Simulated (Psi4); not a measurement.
**[AuCl2]− (SMILES [Cl][Au-][Cl]) at HF/def2-SVPD (core potential)**

What is the vertical singlet–triplet gap of [AuCl2]− at HF/def2-SVPD (core potential)? 

The calculation is run with Psi4 1.11.

1 further run of the same task is left out (set aside as unsound or not needed).

### 1 Starting point

[AuCl2]− has 3 atoms, charge -1, and is taken as a singlet. SMILES: `[Cl][Au-][Cl]`. Geometry: a GFN2-xTB relaxation, a rough one for these elements and not checked as a minimum.

Bond lengths: Au1–Cl2 2.273 Å, Au1–Cl3 2.273 Å. Angles: Cl2–Au1–Cl3 179.8°.

### 2 The energy at HF/def2-SVPD (core potential)

Contents of calc.in:

```
memory 1600 mb

molecule molecule1 {
  -1 1
  Au     0.002030     0.001170     0.000160
  Cl    -0.017980    -0.021870     2.272750
  Cl     0.015950     0.020690    -2.272910
  units angstrom
  symmetry c1
}

set {
  basis def2-SVPD
  puream true
  e_convergence 1e-09
  d_convergence 1e-08
  scf_type pk
}

result, w = energy('scf', return_wfn=True)
oeprop(w, 'QUADRUPOLE', 'MAYER_INDICES', 'DIPOLE', title='SCF')
```

Started as:

```sh
$ psi4 -i calc.in -o calc.out -n 1
```

calc.out:

```text
[...]
    !!!  WARNING: ECP capability is in beta. Please check occupations closely.  !!!
[...]
  Running in c1 symmetry.
[...]
  Nuclear repulsion =  184.036726395266157
[...]
  Multiplicity = 1
[...]
  Nalpha       = 27
  Nbeta        = 27
[...]
    Number of basis functions: 89
[...]
   @RHF iter   1: -1053.59097824664786   -6.51040e-01   3.73226e-03 ADIIS/DIIS
[...]
   @RHF iter  11: -1053.68248249765566   -3.86535e-12   4.51332e-09 DIIS
[...]
    Orbital Energies [Eh]
    ---------------------
    Doubly Occupied:
       1A   -104.588755     2A   -104.588721     3A    -10.348244
       4A    -10.348213     5A     -7.822729     6A     -7.822694
       7A     -7.821034     8A     -7.821034     9A     -7.821003
      10A     -7.821003    11A     -4.551942    12A     -2.597103
      13A     -2.581957    14A     -2.581957    15A     -0.870343
      16A     -0.854842    17A     -0.395658    18A     -0.359106
      19A     -0.359105    20A     -0.301108    21A     -0.301108
      22A     -0.275865    23A     -0.267179    24A     -0.267179
      25A     -0.217002    26A     -0.214681    27A     -0.214680
[...]
  @RHF Final Energy: -1053.68248249765566
   => Energetics <=
    Nuclear Repulsion Energy =            184.0367263952661574
    One-Electron Energy =               -1887.4099195129283544
    Two-Electron Energy =                 649.6907106200065982
    Total Energy =                      -1053.6824824976556556
[...]
 Multipole Moments:
 ------------------------------------------------------------------------------------
     Multipole            Electronic (a.u.)      Nuclear  (a.u.)        Total (a.u.)
 ------------------------------------------------------------------------------------
 L = 1.  Multiply by 2.5417464519 to convert [e a0] to [Debye]
 Dipole X            :         -0.1386925            0.1336712           -0.0050212
 Dipole Y            :          0.0099071           -0.0091217            0.0007854
 Dipole Z            :          0.0000000            0.0000000            0.0000000
 Magnitude           :                                                    0.0050823
 L = 2.  Multiply by 1.3450342976 to convert [e a0^2] to [Debye ang]
 Quadrupole XX       :        -39.2353677            0.0788382          -39.1565296
 Quadrupole XY       :         -7.2280975            6.9927646           -0.2353329
[...]
```

Wall time 2 s (1 thread of Intel Xeon 6975P-C (Granite Rapids), shared host); peak memory 0.31 GiB.

### 3 The triplet: energy and gradient at UHF/def2-SVPD (core potential)

Contents of input.inp:

```
memory 1600 mb

molecule {
  -1 3
  Au     0.002030     0.001170     0.000160
  Cl    -0.017980    -0.021870     2.272750
  Cl     0.015950     0.020690    -2.272910
  units angstrom
  symmetry c1
  no_reorient
  no_com
}

set {
  basis def2-SVPD
  reference uhf
  puream true
  e_convergence 1e-09
  d_convergence 1e-08
  scf_type pk
  maxiter 200
}

E, wfn = gradient('hf', return_wfn=True)
print_variables()
```

Started as:

```sh
$ psi4 -n 1 input.inp input.out
```

input.out:

```text
[...]
    !!!  WARNING: ECP capability is in beta. Please check occupations closely.  !!!
[...]
  Running in c1 symmetry.
[...]
  Nuclear repulsion =  184.036726395266101
[...]
  Multiplicity = 3
[...]
  Nalpha       = 28
  Nbeta        = 26
[...]
    Number of basis functions: 89
[...]
   @UHF iter   1: -1053.42011675430604   -4.81126e-01   3.37220e-03 DIIS/ADIIS
[...]
   @UHF iter  26: -1053.50263438005504   -9.54969e-12   9.15241e-09 DIIS
[...]
   @S^2 Observed:                2.010619110E+00
[...]
    Orbital Energies [Eh]
    ---------------------
    Alpha Occupied:
       1A   -104.585859     2A   -104.585805     3A    -10.348636
       4A    -10.348580     5A     -7.824734     6A     -7.824677
       7A     -7.819634     8A     -7.819633     9A     -7.819579
      10A     -7.819579    11A     -4.691326    12A     -2.760867
      13A     -2.710151    14A     -2.710145    15A     -0.895240
      16A     -0.874974    17A     -0.512058    18A     -0.449661
      19A     -0.449659    20A     -0.417756    21A     -0.417756
      22A     -0.309730    23A     -0.309008    24A     -0.277318
      25A     -0.277317    26A     -0.242004    27A     -0.242004
      28A      0.001216
    Alpha Virtual:
[...]
  @UHF Final Energy: -1053.50263438005504
   => Energetics <=
    Nuclear Repulsion Energy =            184.0367263952661006
    One-Electron Energy =               -1885.3778095293330352
    Two-Electron Energy =                 647.8384487540118926
    Total Energy =                      -1053.5026343800550421
  UHF NO Occupations:
  HONO-2 :   26  A 1.9979504
  HONO-1 :   27  A 1.0000000
[...]
 Multipole Moments:
 ------------------------------------------------------------------------------------
     Multipole            Electronic (a.u.)      Nuclear  (a.u.)        Total (a.u.)
 ------------------------------------------------------------------------------------
 L = 1.  Multiply by 2.5417464519 to convert [e a0] to [Debye]
 Dipole X            :         -0.0268101            0.0076723           -0.0191378
 Dipole Y            :         -0.0151686            0.0041007           -0.0110679
 Dipole Z            :          0.0000771            0.0006047            0.0006818
 Magnitude           :                                                    0.0221183
[...]
  -Total Gradient:
     Atom            X                  Y                   Z
    ------   -----------------  -----------------  -----------------
       1       -0.000822274471    -0.000476242124     0.000119227546
       2        0.001054883939     0.001045468663    -0.086284274025
       3       -0.000232609467    -0.000569226539     0.086165046492
[...]
```

Wall time 5.4 s (1 thread of Intel Xeon 6975P-C (Granite Rapids), shared host); peak memory 0.31 GiB.

### 4 What came out

At HF/def2-SVPD (core potential):

```
                                                      quantity           value
                                         singlet: total energy  -1053.68248 Eh
                                          singlet: HOMO energy        -5.84 eV
                                          singlet: LUMO energy         5.91 eV
singlet: HOMO–LUMO gap (to an unbound level, set by the basis)        11.75 eV
                                         triplet: total energy  -1053.50263 Eh
                   triplet: HOMO energy (highest over α and β)         0.03 eV
                    triplet: LUMO energy (lowest over α and β)         3.22 eV
                                                 triplet: ⟨S²⟩           2.011
                             triplet: largest force on an atom      4.438 eV/Å
              vertical energy of the triplet above the singlet        4.894 eV
```

In words: At this shape the triplet lies 4.89 eV (113 kcal/mol) above the singlet. For an anion a state so high probably lies above electron detachment. The HOMO (triplet) lies at positive energy, 0.03 eV: the electron is unbound at this level or held by a compact basis; values depend on the basis.
